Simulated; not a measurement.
# N₂ on a two-dimensional sheet of CdTe of the honeycomb type: a line through an energy map

One line of a two-coordinate grid on N₂ on a two-dimensional sheet of CdTe of the honeycomb type (2 atoms of substrate and one adsorbate in a 1 × 1 cell): tilt of the N3-N4 axis from the surface normal is varied, at height of N3 above the plane of Cd1 = 1.82 Å.

Computed with an electronic-structure code (DFT PBE+D3(BJ), scalar-relativistic, plane waves, PAW, unless a step's input says otherwise).

13 further runs of the same task are left out: 13 set aside as unsound or not needed. Runs told in other sessions of the task aren't counted.

### 1 The system as given

Symmetry: Cm, No. 8, monoclinic system. Conventional cell: a = 8.105 Å, b = 4.680 Å, c = 18.530 Å, α = 90.00°, β = 90.00°, γ = 90.00°. Cd (site symmetry m) has 1 N at 2.27 Å and 3 Te at 2.75 Å in its first shell of neighbours. Around Te (site symmetry m) lie 1 N at 2.71 Å and 3 Cd at 2.75 Å. N (site symmetry m) has 1 N at 1.12 Å in its first shell of neighbours.

Coordinates:

```xyz
4
Lattice="4.6795 0.0000 0.0000 -2.3398 4.0526 0.0000 0.0000 0.0000 18.5300" Properties=species:S:1:pos:R:3 pbc="T T T"
Cd    0.0000    2.7017    4.5300
Te    2.3398    1.3509    4.0000
N    -1.1699    2.0263    6.3500
N    -1.1699    2.0263    7.4700
```

This is the geometry of the first run shown, built on a cell relaxed beforehand with the same method.

### 2 Plan of the line

Atoms count from 1 in the order of the input.

N2 stands on one site of a rigid substrate while its tilt and height are varied at a fixed bond length.

- tilt of the N3-N4 axis from the surface normal: 7 values from 0 to 90 °
- height of N3 above the plane of Cd1: 6 values from 1.38 to 2.93 Å

Nothing else is relaxed. Points are written as (first, second).

### 3 Grid point (0°, 1.82 Å)

A dipole layer in the vacuum cancels the field that periodic copies would set up if the slab's two faces differ.

Input file input.yaml:

```yaml
crystal:
  lattice:
    - [4.6795456518, 0.0, 0.0]
    - [-2.3397728259, 4.0526054126, 0.0]
    - [0.0, 0.0, 18.5299552289]
  atoms:
    - { symbol: Cd, position: [0.3333333333, 0.6666666667, 0.2444666041] }
    - { symbol: Te, position: [0.6666666667, 0.3333333333, 0.2158666845] }
    - { symbol: "N", position: [0.0, 0.5, 0.3426859456] }
    - { symbol: "N", position: [0.0, 0.5, 0.4031286172] }
basis:
  ecutwfc: 420
kpoints:
  mp_grid: { grid: [6, 6, 1] }
hamiltonian:
  xc: pbe
  pseudopotentials: { kind: paw, paw: { folder: soft_1 } }
  dispersion: d3bj
scf:
  occupations: { method: gaussian, width: 0.05 }
output:
  forces: true
  eigenvalues: true
efield:
  axis: 3
  dipole_correction: true
  ramp_width: 0.04
```

On the command line:

```bash
$ dft run input.yaml --threads 1 --pin off --max-ram 3072MiB --backend cpu --events-out ev --progress --plain --runs-dir out
```

The log of the run, shortened:

```text
Warning: RAYON_NUM_THREADS=1 ignored (pool sized by the plan → 1); use --threads N
[...]
Pseudopotentials: kind: paw
Pseudopotential: Cd, paw, valence charge 20, recommended cutoff 420 eV (normal), <dir>
Pseudopotential: Te, paw, valence charge 16, recommended cutoff 420 eV (normal), <dir>
Pseudopotential: N, paw, valence charge 5, recommended cutoff 420 eV (normal), <dir>
Functional definition: PBE
[...]
Crystal: 4 atoms, lattice volume = 351.409 Å³
Basis set: ecut = 420 eV, 6823 PW (Γ), exchange–correlation on 64×64×250 points (8 copies of the dense FFT grid, shifted against one another)
Bands: 28, of which v1, the nominal top of the filled ones, is band 23 counted from 1 (22 counted from 0)
Symmetry: 2 space group operations
Space group: Cm (ITA 8), of the structure as read, at distance tolerance 7.1e-5 Å
k-points: 13 of 36 (time reversal used)
[...]
SCF iter   1: F=—  HF=-16003.450575 eV  |F-HF|=—  |Δ(HF+E_count)|=         —  Δρ=3.41e-2  dr2=3.44e0  ethr=3.10e-3  p=-0.000 e·Å  D=-1.71e-6 V/Å  ΔV_dip=0.00 eV  dr2_dipole=1.16e-2  V_vac-E_F(+/−)=5.27/5.27 eV  ⟨swp⟩=10.4  Hψ=2128  notcnv=0
[...]
SCF iter  10: F=-16002.254581 eV  HF=-16002.254581 eV  |F-HF|=1.64e-8  |Δ(HF+E_count)|=   1.50e-7  Δρ=2.31e-6  dr2=1.72e-8  ethr=2.17e-10  p=0.091 e·Å  D=4.71e-2 V/Å  ΔV_dip=-0.87 eV  dr2_dipole=1.00e-9  V_vac-E_F(+/−)=4.42/5.30 eV  ⟨swp⟩=15.5  Hψ=1971  notcnv=0
[...]
SCF converged after 10 iterations
Free energy (F): -16002.254581 eV
[...]
E sigma→0 (E₀):  -16002.254581 eV
Fermi energy:    -1.697909 eV
Dipole field:    D = 0.047021 V/Å  (p = 0.091315 e·Å, saw-weighted, corrected)
Work function:   Φ+ = 4.4242 eV   Φ− = 5.2956 eV
Levels:          The Fermi level and band energies are counted from a zero that moves with the ramp; work functions are not
[...]
--- Forces (eV/Å), atoms counted from 1 ---
  atom   1  Cd     0.86361397     0.49860776    -1.06269618
  atom   2  Te    -1.40227080    -0.80960142    -1.50949054
  atom   3  N      1.10603129     0.63856746     2.97407307
  atom   4  N     -0.56737174    -0.32757222    -0.40189704
[...]
--- Band table (eV; the first three rows and the last of 13) ---
[...]
```

Run time: 7.2 s. Hardware: 1 thread of Intel Xeon 6975P-C (Granite Rapids), shared host; peak memory 0.56 GiB.

This gives gap on the mesh 0.54 eV (a mesh can miss band crossings, so it may be none); dipole along +c 0.091 e·Å per cell.

### 4 Grid point (15°, 1.82 Å)

input.yaml, as its differences from that of step 3:

```diff
@@ -9,3 +9,3 @@
     - { symbol: "N", position: [0.0, 0.5, 0.3426859456] }
-    - { symbol: "N", position: [0.0, 0.5, 0.4031286172] }
+    - { symbol: "N", position: [-0.0715286343, 0.4642356481, 0.4010690831] }
 basis:
```

On the command line:

```bash
$ dft run input.yaml --threads 1 --pin off --max-ram 3072MiB --backend cpu --events-out ev --progress --plain --runs-dir out
```

The log of the run:

```text
Warning: RAYON_NUM_THREADS=1 ignored (pool sized by the plan → 1); use --threads N
Engine: dft, x86_64-unknown-linux-gnu
Pseudopotentials: kind: paw
Pseudopotential: Cd, paw, valence charge 20, recommended cutoff 420 eV (normal), <dir>
Pseudopotential: Te, paw, valence charge 16, recommended cutoff 420 eV (normal), <dir>
Pseudopotential: N, paw, valence charge 5, recommended cutoff 420 eV (normal), <dir>
Functional definition: PBE
  parameter kappa = 0.804
  parameter beta = 0.06672455060314922
  exchange = pbe_x(kappa = kappa, mu = beta*pi^2/3)
  correlation = pbe_c(beta = beta)
Crystal: 4 atoms, lattice volume = 351.409 Å³
Basis set: ecut = 420 eV, 6823 PW (Γ), exchange–correlation on 64×64×250 points (8 copies of the dense FFT grid, shifted against one another)
Bands: 28, of which v1, the nominal top of the filled ones, is band 23 counted from 1 (22 counted from 0)
Symmetry: 2 space group operations
Space group: Cm (ITA 8), of the structure as read, at distance tolerance 7.1e-5 Å
k-points: 13 of 36 (time reversal used)
Non-local potential: Cd, projectors of the file, l = 0: 3, l = 1: 2, l = 2: 2, l = 3: 1
Non-local potential: Te, projectors of the file, l = 0: 2, l = 1: 2, l = 2: 2, l = 3: 1
Non-local potential: N, projectors of the file, l = 0: 2, l = 1: 2, l = 2: 1
PAW form: soft (Blöchl's): semilocal exchange-correlation on the pseudo side does not see the compensation charge
PAW one-centre angular grid: Cd, 590 points (default); XC on 64 Gauss nodes
PAW one-centre angular grid: Te, 590 points (default); XC on 64 Gauss nodes
PAW one-centre angular grid: N, 110 points (default); XC on 64 Gauss nodes
Initial density: superposition of atomic densities (neutral atoms: chi_scale 0, normalization atom)
Initial wavefunctions: pseudopotential atomic-orbital guess
Functional: x = pbe(κ = 0.804, μ = 0.2195149727645171), c = pbe(β = 0.06672455060314922)
SCF iter   1: F=—  HF=-16003.605064 eV  |F-HF|=—  |Δ(HF+E_count)|=         —  Δρ=3.41e-2  dr2=3.47e0  ethr=3.10e-3  p=-0.000 e·Å  D=-3.87e-7 V/Å  ΔV_dip=0.00 eV  dr2_dipole=9.05e-4  V_vac-E_F(+/−)=5.23/5.23 eV  ⟨swp⟩=10.4  Hψ=2130  notcnv=0
efield: sawtooth ramp at fractional position 0.7885 (placed from the atoms, in the widest stretch of the axis that holds none; the zero of the levels goes with the place), width 0.0400; the density the first Hamiltonian is built on has a dipole p = -0.000 e·Å; the dipole correction subtracts the counter field D = -3.87e-7 V/Å, which shifts the + side's vacuum level by +0.00 eV against the − side's; the planar-averaged density in the ramp window peaks in size at 1.2e-6 e/Å³
preconditioner: auto → Resta (q_TF=auto, 1.944 Å⁻¹)  ε∞=2.1  [insulator: Δε(μ)=1.133 eV  Ē_g=9.774 eV  σ=0.050 eV  W_gap=1.00  n_scr=52 (ndim 8)  ℏωp=10.1 eV  f_vac=0.684  D(μ)=0.00/eV (n_scr^D=0)  ε∞_Penn≈2.1  vacuum switching on, ρ_ref=6.9e-3 e/Å³]
SCF iter   2: F=—  HF=-16002.527585 eV  |F-HF|=—  |Δ(HF+E_count)|=    1.08e0  Δρ=1.48e-2  dr2=4.66e-1  ethr=3.10e-3  p=0.005 e·Å  D=2.82e-3 V/Å  ΔV_dip=-0.05 eV  dr2_dipole=3.95e-2  V_vac-E_F(+/−)=5.10/5.15 eV  ⟨swp⟩=3.3  Hψ=758  notcnv=0  defer=13
SCF iter   3: F=—  HF=-16002.497610 eV  |F-HF|=—  |Δ(HF+E_count)|=   3.00e-2  Δρ=9.71e-3  dr2=5.61e-1  ethr=1.01e-3  p=0.145 e·Å  D=7.49e-2 V/Å  ΔV_dip=-1.39 eV  dr2_dipole=9.81e-2  V_vac-E_F(+/−)=4.08/5.47 eV  ⟨swp⟩=3.4  Hψ=751  notcnv=0  defer=13
SCF iter   4: F=—  HF=-16002.420150 eV  |F-HF|=—  |Δ(HF+E_count)|=   7.75e-2  Δρ=4.14e-3  dr2=5.31e-2  ethr=1.01e-3  p=0.053 e·Å  D=2.75e-2 V/Å  ΔV_dip=-0.51 eV  dr2_dipole=6.82e-3  V_vac-E_F(+/−)=4.69/5.19 eV  ⟨swp⟩=3.5  Hψ=653  notcnv=0  defer=13
SCF iter   5: F=—  HF=-16002.412610 eV  |F-HF|=—  |Δ(HF+E_count)|=   7.54e-3  Δρ=1.11e-3  dr2=3.05e-3  ethr=1.15e-4  p=0.072 e·Å  D=3.70e-2 V/Å  ΔV_dip=-0.69 eV  dr2_dipole=2.39e-4  V_vac-E_F(+/−)=4.55/5.23 eV  ⟨swp⟩=2.2  Hψ=510  notcnv=0  defer=13
SCF iter   6: F=—  HF=-16002.412680 eV  |F-HF|=—  |Δ(HF+E_count)|=   6.92e-5  Δρ=3.68e-4  dr2=5.92e-4  ethr=6.63e-6  p=0.078 e·Å  D=4.01e-2 V/Å  ΔV_dip=-0.74 eV  dr2_dipole=1.43e-5  V_vac-E_F(+/−)=4.51/5.25 eV  ⟨swp⟩=2.0  Hψ=533  notcnv=0  defer=13
SCF iter   7: F=—  HF=-16002.412633 eV  |F-HF|=—  |Δ(HF+E_count)|=   4.67e-5  Δρ=1.41e-4  dr2=5.22e-5  ethr=1.29e-6  p=0.076 e·Å  D=3.93e-2 V/Å  ΔV_dip=-0.73 eV  dr2_dipole=4.87e-9  V_vac-E_F(+/−)=4.51/5.24 eV  ⟨swp⟩=2.0  Hψ=533  notcnv=0  defer=13
SCF iter   8: F=—  HF=-16002.412663 eV  |F-HF|=—  |Δ(HF+E_count)|=   3.01e-5  Δρ=3.52e-5  dr2=4.53e-6  ethr=1.13e-7  p=0.076 e·Å  D=3.93e-2 V/Å  ΔV_dip=-0.73 eV  dr2_dipole=7.34e-8  V_vac-E_F(+/−)=4.51/5.24 eV  ⟨swp⟩=2.1  Hψ=406  notcnv=0  defer=13
SCF iter   9: F=—  HF=-16002.412667 eV  |F-HF|=—  |Δ(HF+E_count)|=   3.84e-6  Δρ=6.76e-6  dr2=1.64e-7  ethr=9.85e-9  p=0.076 e·Å  D=3.94e-2 V/Å  ΔV_dip=-0.73 eV  dr2_dipole=6.26e-9  V_vac-E_F(+/−)=4.51/5.24 eV  ⟨swp⟩=2.0  Hψ=523  notcnv=0  defer=13
SCF iter  10: F=-16002.412667 eV  HF=-16002.412667 eV  |F-HF|=8.00e-9  |Δ(HF+E_count)|=   1.56e-7  Δρ=1.34e-6  dr2=6.43e-9  ethr=2.17e-10  p=0.076 e·Å  D=3.94e-2 V/Å  ΔV_dip=-0.73 eV  dr2_dipole=4.07e-11  V_vac-E_F(+/−)=4.51/5.24 eV  ⟨swp⟩=15.0  Hψ=1951  notcnv=0
SCF 1 converged in 10 iterations: F = -16002.412667 eV  dr2 = 6.43e-9
SCF converged after 10 iterations
Free energy (F): -16002.412667 eV
Harris-Foulkes:  -16002.412667 eV  (|F-HF|=8.00e-9)
Internal energy: -16002.412667 eV  (E = F + TS)
E sigma→0 (E₀):  -16002.412667 eV
Fermi energy:    -1.717631 eV
Dipole field:    D = 0.039360 V/Å  (p = 0.076437 e·Å, saw-weighted, corrected)
Work function:   Φ+ = 4.5099 eV   Φ− = 5.2393 eV
Levels:          The Fermi level and band energies are counted from a zero that moves with the ramp; work functions are not
--- Per-component energies (eV) ---
  E_band       = -1258.639839
  E_kinetic    = 861.828855
  E_local      = -25615.686564  (includes V_loc(G=0)·N_el)
  E_nonlocal   = 261.089022
  E_hartree    = 12335.530545
  E_xc         = -392.833627
  E_vxc        = -441.528800  (∫ρ·V_xc dr)
  E_paw        = -9028.295496  (= ΣΔE_a)
  E_vpaw       = -996.957607  (= ΣTr[D̂ρ^β])
  E_aug_tail   = 0.002033  (compensation charges beyond the density's cutoff)
  E_efield     = 0.001504  (sawtooth field / dipole correction)
  E_vefield    = 1.554695  (∫n·V_field dr)
  E_ewald      = 5576.440360
  E_disp       = -0.489298  (pairwise vdW)
  E_smearing   = -0.000000  (= −TS)
  E_closure    = 0.000000  (closes the sum)
  Σ components = -16002.412667   (vs F -16002.412667, Δ=0.00e0)
--- Forces (eV/Å), atoms counted from 1 ---
  atom   1  Cd     0.84996930     0.49073000    -0.93998198
  atom   2  Te    -1.25378393    -0.72387249    -1.40904055
  atom   3  N      0.64360749     0.37158696     2.82834477
  atom   4  N     -0.23981342    -0.13845634    -0.47931861
  max |Σ_I F_I| component: 2.06e-5 eV/Å
--- Band table (eV; the first three rows and the last of 13) ---
  k-point 0: bands = ["-104.4272", "-65.5036", "-65.4850", "-65.4805", "-37.8884", "-37.8879", "-37.7750", "-37.7614", "-37.7337", "-25.4596", "-13.3828", "-12.1126", "-10.6645", "-10.6088", "-10.3263", "-10.2270", "-9.9142", "-9.0219", "-8.9865", "-8.0654", "-3.0620", "-2.4950", "-2.1484", "-1.2869", "-0.0719", "0.4156", "1.8580", "2.7445"]
  k-point 1: bands = ["-104.4272", "-65.5036", "-65.4850", "-65.4805", "-37.8885", "-37.8878", "-37.7751", "-37.7614", "-37.7336", "-25.4586", "-13.3228", "-12.1034", "-10.6384", "-10.5723", "-10.3363", "-10.2184", "-9.8935", "-9.0417", "-9.0009", "-8.0565", "-3.9045", "-3.0264", "-2.2664", "-0.5956", "-0.0688", "0.8852", "2.0057", "2.8439"]
  k-point 2: bands = ["-104.4272", "-65.5036", "-65.4850", "-65.4805", "-37.8887", "-37.8878", "-37.7751", "-37.7614", "-37.7335", "-25.4565", "-13.2051", "-12.0837", "-10.5725", "-10.4892", "-10.3486", "-10.1716", "-9.8595", "-9.0842", "-9.0230", "-8.0738", "-5.2569", "-3.3273", "-2.3220", "-0.4929", "-0.0460", "1.2181", "2.1693", "3.2426"]
  k-point 12: bands = ["-104.4272", "-65.5036", "-65.4850", "-65.4805", "-37.8883", "-37.8883", "-37.7750", "-37.7615", "-37.7335", "-25.4552", "-13.0764", "-12.1430", "-10.5374", "-10.4872", "-10.3232", "-10.1110", "-9.8770", "-9.0710", "-9.0617", "-8.2894", "-5.2380", "-3.6220", "-2.8139", "0.1720", "0.1859", "0.5051", "2.4369", "4.0232"]
```

It took 7.8 s on 1 thread of Intel Xeon 6975P-C (Granite Rapids), shared host; peak memory 0.55 GiB.

From the log: gap on the mesh 0.86 eV; ionisation potential 4.94 eV (top face), 5.67 eV (bottom face); electron affinity 4.08 eV (top face), 4.81 eV (bottom face); dipole along +c 0.076 e·Å per cell.

### 5 Grid point (45°, 1.82 Å)

input.yaml, as its differences from that of step 4:

```diff
@@ -9,3 +9,3 @@
     - { symbol: "N", position: [0.0, 0.5, 0.3426859456] }
-    - { symbol: "N", position: [-0.0715286343, 0.4642356481, 0.4010690831] }
+    - { symbol: "N", position: [-0.1954198631, 0.4022899734, 0.3854253686] }
 basis:
```

On the command line:

```bash
$ dft run input.yaml --threads 1 --pin off --max-ram 3072MiB --backend cpu --events-out ev --progress --plain --runs-dir out
```

The log of the run:

```text
[... 39 lines left out ...]
SCF 1 converged in 10 iterations: F = -16002.367798 eV  dr2 = 1.29e-8
SCF converged after 10 iterations
Free energy (F): -16002.367798 eV
Harris-Foulkes:  -16002.367798 eV  (|F-HF|=1.34e-8)
Internal energy: -16002.367798 eV  (E = F + TS)
E sigma→0 (E₀):  -16002.367798 eV
Fermi energy:    -1.562851 eV
Dipole field:    D = 0.059850 V/Å  (p = 0.116229 e·Å, saw-weighted, corrected)
Work function:   Φ+ = 4.1463 eV   Φ− = 5.2552 eV
Levels:          The Fermi level and band energies are counted from a zero that moves with the ramp; work functions are not
--- Per-component energies (eV) ---
  E_band       = -1257.158152
  E_kinetic    = 862.119920
  E_local      = -25969.100012  (includes V_loc(G=0)·N_el)
  E_nonlocal   = 261.168233
  E_hartree    = 12512.722919
  E_xc         = -392.929466
  E_vxc        = -441.669887  (∫ρ·V_xc dr)
  E_paw        = -9028.423894  (= ΣΔE_a)
  E_vpaw       = -997.176299  (= ΣTr[D̂ρ^β])
  E_aug_tail   = 0.002025  (compensation charges beyond the density's cutoff)
  E_efield     = 0.003478  (sawtooth field / dipole correction)
  E_vefield    = 2.054151  (∫n·V_field dr)
  E_ewald      = 5752.572060
  E_disp       = -0.503063  (pairwise vdW)
  E_smearing   = -0.000000  (= −TS)
  E_closure    = -0.000000  (closes the sum)
  Σ components = -16002.367798   (vs F -16002.367798, Δ=0.00e0)
--- Forces (eV/Å), atoms counted from 1 ---
  atom   1  Cd     0.82982685     0.47910075    -0.90156106
  atom   2  Te    -0.99782891    -0.57609679    -1.96433870
  atom   3  N     -0.60822044    -0.35115624     2.82713775
  atom   4  N      0.77620942     0.44814472     0.03874084
  max |Σ_I F_I| component: 2.12e-5 eV/Å
--- Band table (eV; the first three rows and the last of 13) ---
  k-point 0: bands = ["-104.3899", "-65.4682", "-65.4446", "-65.4437", "-37.8074", "-37.8072", "-37.6653", "-37.6650", "-37.6281", "-25.5276", "-13.2805", "-12.2186", "-10.6283", "-10.5765", "-10.2885", "-10.1957", "-9.8511", "-9.0820", "-9.0794", "-8.1433", "-2.9509", "-2.4301", "-2.2690", "-0.9510", "-0.2230", "0.0360", "2.0226", "2.9156"]
  k-point 1: bands = ["-104.3899", "-65.4682", "-65.4446", "-65.4437", "-37.8075", "-37.8072", "-37.6653", "-37.6650", "-37.6280", "-25.5264", "-13.2226", "-12.2116", "-10.6033", "-10.5368", "-10.3001", "-10.1902", "-9.8512", "-9.1135", "-9.0607", "-8.1241", "-3.8087", "-2.9503", "-2.3518", "-0.3340", "-0.0895", "0.4829", "2.1904", "2.8216"]
  k-point 2: bands = ["-104.3899", "-65.4682", "-65.4446", "-65.4438", "-37.8078", "-37.8071", "-37.6654", "-37.6650", "-37.6279", "-25.5240", "-13.1111", "-12.1944", "-10.5395", "-10.4493", "-10.3158", "-10.1436", "-9.8692", "-9.1493", "-9.0338", "-8.1265", "-5.1715", "-3.3245", "-2.2709", "-0.4251", "0.1766", "0.9257", "2.1507", "3.1122"]
  k-point 12: bands = ["-104.3899", "-65.4682", "-65.4447", "-65.4437", "-37.8077", "-37.8073", "-37.6653", "-37.6652", "-37.6278", "-25.5220", "-12.9932", "-12.2688", "-10.4970", "-10.4497", "-10.2907", "-10.1212", "-9.9113", "-9.1476", "-9.0043", "-8.2780", "-5.2574", "-3.5296", "-2.5382", "0.1915", "0.2918", "0.3590", "2.5904", "3.8100"]
```

Run time: 7.2 s. Hardware: 1 thread of Intel Xeon 6975P-C (Granite Rapids), shared host; peak memory 0.55 GiB.

Read from this run: gap on the mesh 1.23 eV; ionisation potential 4.76 eV (top face), 5.87 eV (bottom face); electron affinity 3.53 eV (top face), 4.64 eV (bottom face); dipole along +c 0.116 e·Å per cell.

### 6 Point (60°, 1.82 Å)

input.yaml, as its differences from that of step 5:

```diff
@@ -9,3 +9,3 @@
     - { symbol: "N", position: [0.0, 0.5, 0.3426859456] }
-    - { symbol: "N", position: [-0.1954198631, 0.4022899734, 0.3854253686] }
+    - { symbol: "N", position: [-0.2393394751, 0.3803301461, 0.3729072814] }
 basis:
```

On the command line:

```bash
$ dft run input.yaml --threads 1 --pin off --max-ram 3072MiB --backend cpu --events-out ev --progress --plain --runs-dir out
```

The log of the run:

```text
[... 39 lines left out ...]
SCF 1 converged in 10 iterations: F = -16002.068526 eV  dr2 = 5.96e-9
SCF converged after 10 iterations
Free energy (F): -16002.068526 eV
Harris-Foulkes:  -16002.068526 eV  (|F-HF|=1.18e-8)
Internal energy: -16002.068526 eV  (E = F + TS)
E sigma→0 (E₀):  -16002.068526 eV
Fermi energy:    -1.381723 eV
Dipole field:    D = 0.085945 V/Å  (p = 0.166905 e·Å, saw-weighted, corrected)
Work function:   Φ+ = 3.7092 eV   Φ− = 5.3018 eV
Levels:          The Fermi level and band energies are counted from a zero that moves with the ramp; work functions are not
--- Per-component energies (eV) ---
  E_band       = -1255.318461
  E_kinetic    = 862.593963
  E_local      = -26261.886930  (includes V_loc(G=0)·N_el)
  E_nonlocal   = 261.221670
  E_hartree    = 12659.554871
  E_xc         = -393.119070
  E_vxc        = -441.928826  (∫ρ·V_xc dr)
  E_paw        = -9028.324008  (= ΣΔE_a)
  E_vpaw       = -997.026737  (= ΣTr[D̂ρ^β])
  E_aug_tail   = 0.002028  (compensation charges beyond the density's cutoff)
  E_efield     = 0.007172  (sawtooth field / dipole correction)
  E_vefield    = 2.595295  (∫n·V_field dr)
  E_ewald      = 5898.394576
  E_disp       = -0.512798  (pairwise vdW)
  E_smearing   = -0.000000  (= −TS)
  E_closure    = -0.000000  (closes the sum)
  Σ components = -16002.068526   (vs F -16002.068526, Δ=0.00e0)
--- Forces (eV/Å), atoms counted from 1 ---
  atom   1  Cd     0.83694218     0.48320879    -0.95356107
  atom   2  Te    -1.06245074    -0.61340622    -2.74939719
  atom   3  N     -1.08769556    -0.62798132     2.99655243
  atom   4  N      1.31321112     0.75818279     0.70638837
  max |Σ_I F_I| component: 1.75e-5 eV/Å
--- Band table (eV; the first three rows and the last of 13) ---
  k-point 0: bands = ["-104.3373", "-65.4202", "-65.3894", "-65.3854", "-37.6947", "-37.6940", "-37.5405", "-37.5255", "-37.4928", "-25.6980", "-13.1501", "-12.2972", "-10.5798", "-10.5184", "-10.2285", "-10.1446", "-9.9384", "-9.2021", "-9.1864", "-8.2757", "-2.8263", "-2.3476", "-2.1376", "-0.8811", "-0.3815", "-0.0310", "1.8721", "2.9387"]
  k-point 1: bands = ["-104.3373", "-65.4202", "-65.3894", "-65.3854", "-37.6948", "-37.6940", "-37.5405", "-37.5255", "-37.4927", "-25.6967", "-13.0944", "-12.2937", "-10.5575", "-10.4771", "-10.2468", "-10.1496", "-9.9376", "-9.2430", "-9.1400", "-8.2389", "-3.7270", "-2.8858", "-2.1590", "-0.4376", "-0.1338", "0.4575", "2.0742", "2.7822"]
  k-point 2: bands = ["-104.3373", "-65.4202", "-65.3894", "-65.3854", "-37.6950", "-37.6940", "-37.5406", "-37.5255", "-37.4925", "-25.6941", "-12.9904", "-12.2801", "-10.5028", "-10.3896", "-10.2744", "-10.1258", "-9.9369", "-9.2921", "-9.0697", "-8.2057", "-5.0993", "-3.3006", "-2.0104", "-0.4734", "-0.0643", "1.0144", "2.1543", "2.9354"]
  k-point 12: bands = ["-104.3373", "-65.4202", "-65.3894", "-65.3854", "-37.6945", "-37.6945", "-37.5407", "-37.5255", "-37.4925", "-25.6915", "-12.8920", "-12.3635", "-10.4464", "-10.4327", "-10.2362", "-10.2024", "-9.8656", "-9.2842", "-9.0327", "-8.2640", "-5.2957", "-3.4046", "-2.2264", "-0.1080", "0.1160", "0.4032", "2.7256", "3.6277"]
```

Run time: 7.2 s. Hardware: 1 thread of Intel Xeon 6975P-C (Granite Rapids), shared host; peak memory 0.55 GiB.

From the log: gap on the mesh 1.00 eV; ionisation potential 4.21 eV (top face), 5.81 eV (bottom face); electron affinity 3.21 eV (top face), 4.80 eV (bottom face); dipole along +c 0.167 e·Å per cell.

(Continued in part 2 of 2.)
